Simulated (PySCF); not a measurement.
# C₄H₉GaO: runs on many settings, part 2 of 2

PySCF 2.14.0. Atoms count from 0.

### 6 Indirect couplings: LDA/6-31G* in chloroform

Job settings and geometry (Å):

```
{"job": {"kind": "j", "xc": "LDA", "basis": "6-31G*", "solvent": "chloroform"}, "charge": 0, "multiplicity": 1}
C      3.382427    -0.207510    -0.599747
C      2.355731     0.422125    -0.490826
Ga     0.738370     1.505099    -0.301621
O     -0.661372    -0.057441    -0.100039
C     -0.490119    -1.409441    -0.478069
C     -1.985764     0.271794     0.270103
H      4.276491    -0.761630    -0.695138
H      0.460319     2.188480     1.067216
H      0.172585     2.192921    -1.576864
H     -1.118191    -1.654260    -1.340388
H      0.561526    -1.522508    -0.743894
H     -0.737281    -2.074308     0.355734
H     -2.295289    -0.308112     1.145881
H     -2.679688     0.087329    -0.556475
H     -1.984159     1.335449     0.516559
```

With the program's defaults for keys left out, this is: LDA/6-31G* indirect spin-spin coupling, non-relativistic, IEF-PCM chloroform.

Log:

```text
coarse grid: 55568 points
cycle   1  E = -2152.3348498592  dE = -6.967e-02  |g| = 9.736e-01  |ddm| = 3.799e+00
cycle   2  E = -2152.0646534105  dE =  2.702e-01  |g| = 1.615e+00  |ddm| = 2.304e+00
cycle   3  E = -2152.4745295779  dE = -4.099e-01  |g| = 2.265e-01  |ddm| = 1.674e+00
cycle   4  E = -2152.4830801849  dE = -8.551e-03  |g| = 8.893e-02  |ddm| = 2.111e-01
cycle   5  E = -2152.4840404330  dE = -9.602e-04  |g| = 5.706e-02  |ddm| = 1.073e-01
cycle   6  E = -2152.4848599300  dE = -8.195e-04  |g| = 1.144e-02  |ddm| = 4.934e-02
cycle   7  E = -2152.4848872059  dE = -2.728e-05  |g| = 2.047e-03  |ddm| = 1.449e-02
cycle   8  E = -2152.4848882321  dE = -1.026e-06  |g| = 2.920e-04  |ddm| = 2.223e-03
final grid: 117680 points
cycle   9  E = -2152.4848630672  dE = -4.250e-08  |g| = 4.307e-04  |ddm| = 1.533e-03
cycle  10  E = -2152.4848629618  dE =  1.055e-07  |g| = 8.408e-04  |ddm| = 9.619e-04
cycle  11  E = -2152.4848631021  dE = -1.403e-07  |g| = 1.552e-04  |ddm| = 6.483e-04
cycle  12  E = -2152.4848631075  dE = -5.393e-09  |g| = 5.148e-05  |ddm| = 1.552e-04
cycle  13  E = -2152.4848631081  dE = -6.567e-10  |g| = 9.967e-06  |ddm| = 4.471e-05
converged SCF energy = -2152.4848631081

Indirect spin-spin couplings (Hz)
  i      j    bonds     total        FC       PSO       DSO        SD
  0 C    1 C    1    128.337   126.542     1.675     0.120         -
  0 C    3 O    3     -1.354    -1.392     0.018     0.019         -
  0 C    5 C    4      0.385     0.402     0.059    -0.076         -
  0 C    6 H    1    190.697   191.210    -1.104     0.592         -
  0 C    7 H    3      3.654     3.871     0.271    -0.487         -
  0 C    8 H    3      3.960     4.167     0.281    -0.488         -
  1 C    3 O    2     -2.250    -2.243     0.009    -0.017         -
  1 C    4 C    3      1.094     1.058    -0.012     0.049         -
  1 C    5 C    3      1.278     1.347     0.021    -0.090         -
  1 C    6 H    2     27.422    25.122     3.364    -1.064         -
  1 C    7 H    2     14.176    14.874    -0.018    -0.680         -
  1 C    8 H    2     15.411    16.095    -0.019    -0.665         -
  1 C   10 H    4      0.219    -0.205    -0.247     0.670         -
  1 C   12 H    4      0.243     0.380     0.113    -0.250         -
  1 C   14 H    4      0.415     0.738     0.092    -0.416         -
  3 O    4 C    1     10.568    11.915    -1.186    -0.162         -
  3 O    5 C    1     10.126    11.545    -1.257    -0.162         -
  3 O    6 H    4      0.414     0.369    -0.053     0.098         -
  3 O    7 H    2     -7.264    -7.273    -0.006     0.016         -
  3 O    8 H    2     -5.444    -5.519     0.022     0.054         -
  3 O    9 H    2     -1.635    -1.163    -0.481     0.010         -
  3 O   10 H    2     -5.969    -5.269    -0.599    -0.101         -
  3 O   11 H    2     -2.082    -1.603    -0.487     0.009         -
  3 O   12 H    2     -2.068    -1.571    -0.507     0.010         -
  3 O   13 H    2     -1.548    -1.040    -0.519     0.011         -
  3 O   14 H    2     -6.675    -5.959    -0.624    -0.092         -
  4 C    5 C    2     -0.861    -0.588    -0.244    -0.029         -
  4 C    7 H    3      0.632     0.934     0.163    -0.465         -
  4 C    8 H    3     -0.141     0.035     0.108    -0.284         -
  4 C    9 H    1    131.410   130.413     0.094     0.902         -
  4 C   10 H    1    129.139   128.134     0.036     0.969         -
  4 C   11 H    1    132.392   131.409     0.086     0.897         -
  4 C   12 H    3      1.296     1.281     0.037    -0.021         -
  4 C   13 H    3      1.615     1.587     0.033    -0.005         -
  4 C   14 H    3      8.122     8.336     0.352    -0.566         -
  5 C    7 H    3      0.787     0.694    -0.009     0.102         -
  5 C    8 H    3     -0.126    -0.105     0.030    -0.050         -
  5 C    9 H    3      1.582     1.551     0.038    -0.007         -
  5 C   10 H    3      8.348     8.554     0.351    -0.558         -
  5 C   11 H    3      1.465     1.442     0.037    -0.014         -
  5 C   12 H    1    132.417   131.431     0.090     0.895         -
  5 C   13 H    1    131.962   130.966     0.094     0.902         -
  5 C   14 H    1    128.362   127.292     0.099     0.971         -
  6 H    7 H    4     -1.333    -0.341     0.502    -1.494         -
  6 H    8 H    4     -1.307    -0.316     0.510    -1.501         -
  6 H    9 H    6     -0.295     0.012     0.339    -0.647         -
  6 H   11 H    6     -0.228     0.013     0.248    -0.488         -
  6 H   12 H    6     -0.369     0.003     0.372    -0.745         -
  6 H   13 H    6     -0.431    -0.003     0.427    -0.855         -
  6 H   14 H    6     -0.579     0.013     0.429    -1.021         -
  7 H    8 H    2     18.769    23.387     0.421    -5.040         -
  7 H    9 H    4     -0.885     0.321     0.771    -1.978         -
  7 H   10 H    4     -1.153     0.357     0.398    -1.908         -
  7 H   11 H    4     -0.596    -0.033     0.444    -1.007         -
  7 H   13 H    4     -0.757    -0.219     0.617    -1.156         -
  7 H   14 H    4      0.981    -0.542    -0.882     2.406         -
  8 H    9 H    4     -0.278    -0.166     0.137    -0.249         -
  8 H   10 H    4     -0.827     0.005     0.135    -0.967         -
  8 H   11 H    4     -0.842     0.184     0.789    -1.816         -
  8 H   12 H    4     -1.096    -0.276     0.743    -1.563         -
  8 H   14 H    4      0.199    -0.142    -0.396     0.737         -
  9 H   10 H    2     -9.279    -8.468     1.203    -2.014         -
  9 H   11 H    2     -6.662    -5.754     1.299    -2.207         -
  9 H   12 H    4      0.605     0.883     0.431    -0.709         -
  9 H   13 H    4      0.488    -0.087    -0.914     1.489         -
  9 H   14 H    4     -0.842    -0.256     1.086    -1.672         -
 10 H   11 H    2     -9.395    -8.559     1.205    -2.041         -
 10 H   12 H    4     -0.851    -0.261     1.077    -1.667         -
 10 H   13 H    4     -0.841    -0.255     1.071    -1.657         -
 10 H   14 H    4      0.612     1.321     1.303    -2.012         -
 11 H   12 H    4      0.452    -0.080    -0.882     1.414         -
 11 H   13 H    4      0.603     0.864     0.405    -0.666         -
 11 H   14 H    4     -0.873    -0.279     1.103    -1.697         -
 12 H   13 H    2     -6.778    -5.878     1.318    -2.218         -
 12 H   14 H    2     -9.389    -8.591     1.247    -2.045         -
 13 H   14 H    2     -9.233    -8.457     1.243    -2.019         -
```

Wall time 6.2 s (1 thread of Arm Neoverse V1, shared host); peak memory 0.54 GiB.

This basis has no tight s functions, so the Fermi-contact terms are rough.

Couplings of 1 Hz or more over one to four bonds, nine at most for each number, with means over like pairs (isotopes 13C, 1H, 17O):

| pair | bonds | J (Hz) | Fermi contact (Hz) |
| --- | --- | --- | --- |
| C0–H6 | 1 | 190.7 | 191.2 |
| C4–H9 | 1 | 130.9 | 129.9 |
| C0–C1 | 1 | 128.3 | 126.5 |
| O3–C4 | 1 | 10.3 | 11.7 |
| C1–H6 | 2 | 27.4 | 25.1 |
| H7–H8 | 2 | 18.8 | 23.4 |
| C1–H7 | 2 | 14.8 | 15.5 |
| H9–H10 | 2 | -8.5 | -7.6 |
| O3–H7 | 2 | -6.4 | -6.4 |
| O3–H9 | 2 | -3.3 | -2.8 |
| C1–O3 | 2 | -2.2 | -2.2 |
| C0–H7 | 3 | 3.8 | 4.0 |
| C4–H12 | 3 | 3.7 | 3.8 |
| C0–O3 | 3 | -1.4 | -1.4 |
| C1–C4 | 3 | 1.2 | 1.2 |
| H6–H7 | 4 | -1.3 | -0.3 |

Means hide unlike values in this fixed geometry: O3–H9 from -6.7 to -1.5 Hz; C4–H12 from 1.3 to 8.3 Hz. They hold only if the pairs exchange fast.

The spin-dipole term was not solved, so all couplings lack that part.

The response was solved for the nuclei of C, H alone, so couplings that need other nuclei can be missing.

Quadrupole couplings from the field gradients of the same density:

| atom | isotope | eQq/h (MHz) | η |
| --- | --- | --- | --- |
| Ga2 | 69Ga | 85.1 | 0.26 |
| O3 | 17O | 11.5 | 0.58 |

Shifts (PBE0/pcSseg-1, unscaled) and these couplings together give the proton spectrum at 500 MHz below. Couplings to quadrupolar nuclei are left out.

¹H NMR δ 4.71 (br, 2H), 3.78 (s, 6H), 1.91 (s, 1H).

### 7 Side by side: NMR shifts

Isotropic shieldings (ppm) of some atoms, chosen among heavy atoms and hydrogens apart, means over like atoms, with basis size and wall time:

| run | C0 | C1 | C4 | H9 | H6 | Ga2 | O3 | functions | time |
| --- | --- | --- | --- | --- | --- | --- | --- | --- | --- |
| PBE0/pcSseg-1 | 82.4 | 86.9 | 124.2 | 27.94 | 29.80 | 1456 | 344.5 | 171 | 28 s |
| LC-wPBE/cc-pVDZ | 101.7 | 108.2 | 143.9 | 28.15 | 30.03 | 1661 | 358.7 | 142 | 30 s |
| KT3/aug-cc-pVDZ in cyclohexane | 113.7 | 111.5 | 136.5 | 28.05 | 29.72 | 1618 | 331.2 | 232 | 31 s |

### 8 What came out

The summary covers parts 1 to 2.

| quantity | value |
| --- | --- |
| ¹³C shifts against TMS (PBE0/pcSseg-1, means over atoms taken as alike) | 104.5, 100.1, 62.7 ppm |
| ¹H shifts against TMS (PBE0/pcSseg-1, means over atoms taken as alike) | 4.71, 3.78, 1.91 ppm |
| ¹⁷O shifts against H2O (PBE0/pcSseg-1) | -8.5 ppm |
| shieldings of Ga (PBE0/pcSseg-1) | Ga2 1456.3 ppm |
| potential on the surface of density 0.002 e/bohr³, 1st and 99th percentile | -1.32 V and 1.30 V |
| lowest singlet (PBE0/def2-SVPD) | 5.56 eV (223 nm), f = 0.001 |
| brightest single state of those computed | state 6, 7.23 eV, f = 0.029 |
| lowest triplet | 4.95 eV |
| largest coupling of the table (LDA/6-31G*) | ¹J(C,H) C0–H6, 190.7 Hz |
| range of the shielding of Ga2 | 1456 to 1661 ppm |

In words: Single values in the summary come from the first sound run of each kind (PBE0/pcSseg-1; PBE0/def2-SVPD; LDA/6-31G*), which need not be the best level. At PBE0/pcSseg-1: Shielding is most anisotropic at C1 (span 306 ppm, paramagnetic term -177 ppm). The first singlet state (HOMO→LUMO 0.90) lies at 5.56 eV and is dark; of the 6 states computed, the strongest absorption comes from state 6 at 7.23 eV (the last computed, so partners may be missing). The lowest triplet lies 0.61 eV below the lowest singlet (triplets in Tamm-Dancoff, singlets in full TDDFT). In the run at LDA/6-31G*, the largest coupling of the table is C0–H6, 190.7 Hz, of which the Fermi-contact term gives 191.2 Hz. Couplings across rotatable bonds belong to this one conformer; where others are populated, the observed values are averages. Across the 3 runs the shielding of Ga2 moves most, between 1456 (PBE0/pcSseg-1) and 1661 ppm (LC-wPBE/cc-pVDZ). Spin-orbit coupling is left out, which matters for shieldings and couplings at and beside the heavy atoms. Couplings from bases without tight functions are rough.
